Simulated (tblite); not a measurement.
# C4H10Si (SMILES C[C@@H]1C[C@@H]1[SiH3]): GFN1-xTB

Aim: the energy change on altering one bond length of C4H10Si at GFN1-xTB, from 2 runs. 

The calculation is run with tblite 0.8.0.

12 further runs of the same task are left out: 12 set aside as unsound or not needed.

## (1) The structure to begin with

C4H10Si: 15 atoms, total charge 0, spin state singlet. SMILES: `C[C@@H]1C[C@@H]1[SiH3]`. The coordinates come from a GFN2-xTB relaxation.

Bond lengths: C1–C2 1.507 Å, C2–C3 1.493 Å, C2–C4 1.506 Å, C3–C4 1.507 Å, C4–Si5 1.883 Å, C1–H6 1.086 Å, C1–H7 1.089 Å, C1–H8 1.090 Å, C2–H9 1.086 Å, C3–H10 1.080 Å, C3–H11 1.081 Å, C4–H12 1.086 Å, Si5–H13 1.465 Å, Si5–H14 1.466 Å, Si5–H15 1.465 Å. Some angles: C1–C2–C3 120.4°, C1–C2–C4 121.4°, C3–C2–C4 60.3°, C2–C3–C4 60.2°, C2–C4–C3 59.4°, C2–C4–Si5 123.1°, C3–C4–Si5 121.3°, C1–C2–H9 112.9°, C3–C2–H9 116.4°, C4–C2–H9 116.0°.

## (2) Energy and forces at GFN1-xTB

Input file molecule.xyz:

```xyz
15

C      0.263090     1.214120    -1.213170
C      1.018330     0.220600    -0.368580
C      0.705610    -1.236960    -0.454790
C      0.366160    -0.471850     0.798700
Si    -1.421720    -0.167750     1.305950
H     -0.765540     0.895280    -1.356310
H      0.256630     2.193590    -0.737410
H      0.734110     1.313310    -2.190790
H      2.064750     0.482550    -0.243440
H     -0.108230    -1.539620    -1.097440
H      1.516610    -1.950670    -0.424840
H      1.032820    -0.660710     1.634570
H     -1.598140     1.233970     1.694790
H     -2.339970    -0.486380     0.208740
H     -1.724510    -1.039480     2.444010
```

Input file script.py:

```python
import json
import numpy as np
from ase.io import read
from tblite.ase import TBLite
from ase.units import kcal, mol as mol_
from ase.units import Debye

mol = read("molecule.xyz")
start = mol.get_positions()

mol.calc = TBLite(
    method="GFN1-xTB",
    multiplicity=1,
    accuracy=0.1,
    spin_polarization=1.0,
    verbosity=0,
)
print(f"E: {mol.get_potential_energy() / (kcal / mol_):.6f} kcal/mol")
print(f"Dipole: {np.linalg.norm(mol.get_dipole_moment()) / Debye:.4f} D")
for a, q in zip(mol, mol.get_charges()):
    print(f"{a.symbol}{a.index + 1} {q:+.4f}")
print("Forces (eV/angstrom):")
for a, F in zip(mol, mol.get_forces()):
    print(f"{a.symbol:<2} {F[0]:11.6f} {F[1]:11.6f} {F[2]:11.6f}")
json.dump(dict(energy=mol.get_potential_energy(), forces=mol.get_forces().tolist(), dipole=mol.get_dipole_moment().tolist(), charges=mol.get_charges().tolist(),
               symbols=mol.get_chemical_symbols(), start=start.tolist(), final=mol.positions.tolist()), open("results.json", "w"))
```

On the command line:

```bash
$ python script.py
```

Log:

```text
E: -9844.910815 kcal/mol
Dipole: 1.2656 D
C1 -0.0847
C2 +0.0034
C3 -0.0445
C4 -0.1225
Si5 +0.2256
H6 +0.0384
H7 +0.0350
H8 +0.0325
H9 +0.0250
H10 +0.0312
H11 +0.0302
H12 +0.0453
H13 -0.0715
H14 -0.0724
H15 -0.0709
Forces (eV/angstrom):
C    -0.000907    0.086743   -0.028229
C     0.333110   -0.224248   -0.197615
C     0.218533    0.070874   -0.335210
C    -0.775251    0.198478    0.504609
Si   -0.150851    0.012240    0.006588
H    -0.210201   -0.054952   -0.044908
H     0.009612    0.084207    0.051202
H     0.011557   -0.010394   -0.062280
H     0.107907   -0.010942    0.048538
H    -0.130748   -0.054828   -0.126201
H     0.110166   -0.038341    0.045527
H     0.389005   -0.065506    0.126267
H    -0.027029   -0.234797   -0.023234
H     0.114328    0.063717    0.195909
H     0.000768    0.177747   -0.160962
```

Wall time 1.5 s (1 thread of Intel Xeon at 2.50GHz (Skylake/Cascade Lake), shared host).

## (3) The distorted shape at the same level

Input file xtb_job.py:

```python
"""GFN1-xTB energy and gradient with ASE"""
import json
import numpy as np
from ase import Atoms
from tblite.ase import TBLite
from ase.units import kJ, mol as mol_
from ase.units import Debye

mol = Atoms(
    symbols=["C", "C", "C", "C", "Si", "H", "H", "H", "H", "H", "H", "H", "H", "H", "H"],
    positions=[
        [0.141404, 1.321209, -1.217664],
        [0.896644, 0.327689, -0.373074],
        [0.583924, -1.129871, -0.459284],
        [0.244474, -0.364761, 0.794206],
        [-1.543406, -0.060661, 1.301456],
        [-0.887226, 1.002369, -1.360804],
        [0.134944, 2.300679, -0.741904],
        [0.612424, 1.420399, -2.195284],
        [1.943064, 0.589639, -0.247934],
        [-0.229916, -1.432531, -1.101934],
        [1.516610, -1.950670, -0.424840],
        [0.911134, -0.553621, 1.630076],
        [-1.719826, 1.341059, 1.690296],
        [-2.461656, -0.379291, 0.204246],
        [-1.846196, -0.932391, 2.439516],
    ],
)
start = mol.get_positions()

mol.calc = TBLite(method="GFN1-xTB", accuracy=0.1, spin_polarization=1.0, verbosity=0)
print(f"E: {mol.get_potential_energy() / (kJ / mol_):.6f} kJ/mol")
print(f"Dipole: {np.linalg.norm(mol.get_dipole_moment()) / Debye:.4f} D")
print("Charges:", np.round(mol.get_charges(), 4))
print("Forces (eV/angstrom):")
for a, F in zip(mol, mol.get_forces()):
    print(f"{a.symbol:<2} {F[0]:11.6f} {F[1]:11.6f} {F[2]:11.6f}")
json.dump(dict(energy=mol.get_potential_energy(), forces=mol.get_forces().tolist(), dipole=mol.get_dipole_moment().tolist(), charges=mol.get_charges().tolist(),
               symbols=mol.get_chemical_symbols(), start=start.tolist(), final=mol.positions.tolist()), open("results.json", "w"))
```

On the command line:

```bash
$ python xtb_job.py
```

Log:

```text
E: -41161.106933 kJ/mol
Dipole: 1.1867 D
Charges: [-0.0845  0.0035 -0.0337 -0.1222  0.2271  0.0385  0.0354  0.033   0.0255
  0.0312  0.0144  0.0462 -0.0712 -0.0723 -0.0706]
Forces (eV/angstrom):
C    -0.003494    0.071675   -0.047489
C     0.426664   -0.322647   -0.206542
C     2.560143   -1.882573   -0.158545
C    -0.686113    0.073023    0.455981
Si   -0.163808    0.000810    0.009934
H    -0.211276   -0.054269   -0.045827
H     0.012081    0.078058    0.055897
H     0.010903   -0.008912   -0.062606
H     0.101032    0.001656    0.053381
H     0.008191   -0.168162   -0.112731
H    -2.524684    2.250356   -0.081704
H     0.378057   -0.045265    0.131986
H    -0.021917   -0.234967   -0.025981
H     0.113237    0.063892    0.194897
H     0.000985    0.177324   -0.160650
```

It took 0.31 s on 1 thread of Intel Xeon at 2.50GHz (Skylake/Cascade Lake), shared host.

## (4) Results

At GFN1-xTB:

| quantity | value |
| --- | --- |
| first shape: total energy | -15.68886 Eh |
| first shape: dipole moment | 1.27 D |
| first shape: largest force on an atom | 0.946 eV/Å |
| distorted shape: total energy | -15.67744 Eh |
| distorted shape: dipole moment | 1.19 D |
| distorted shape: largest force on an atom | 3.383 eV/Å |
| energy change with the C3–H11 bond stretched from 1.081 to 1.243 Å | 0.311 eV |

In words: With the C3–H11 bond stretched from 1.081 to 1.243 Å the energy rises by 0.31 eV (7.2 kcal/mol). The first shape isn't relaxed at this level, so the change isn't measured from a minimum. The largest force (first shape) is 0.95 eV/Å: the shape isn't a stationary point for this species at this level. Mulliken charges (first shape) run from -0.12 on C4 to +0.23 on Si5. Mulliken charges (distorted shape) run from -0.12 on C4 to +0.23 on Si5.
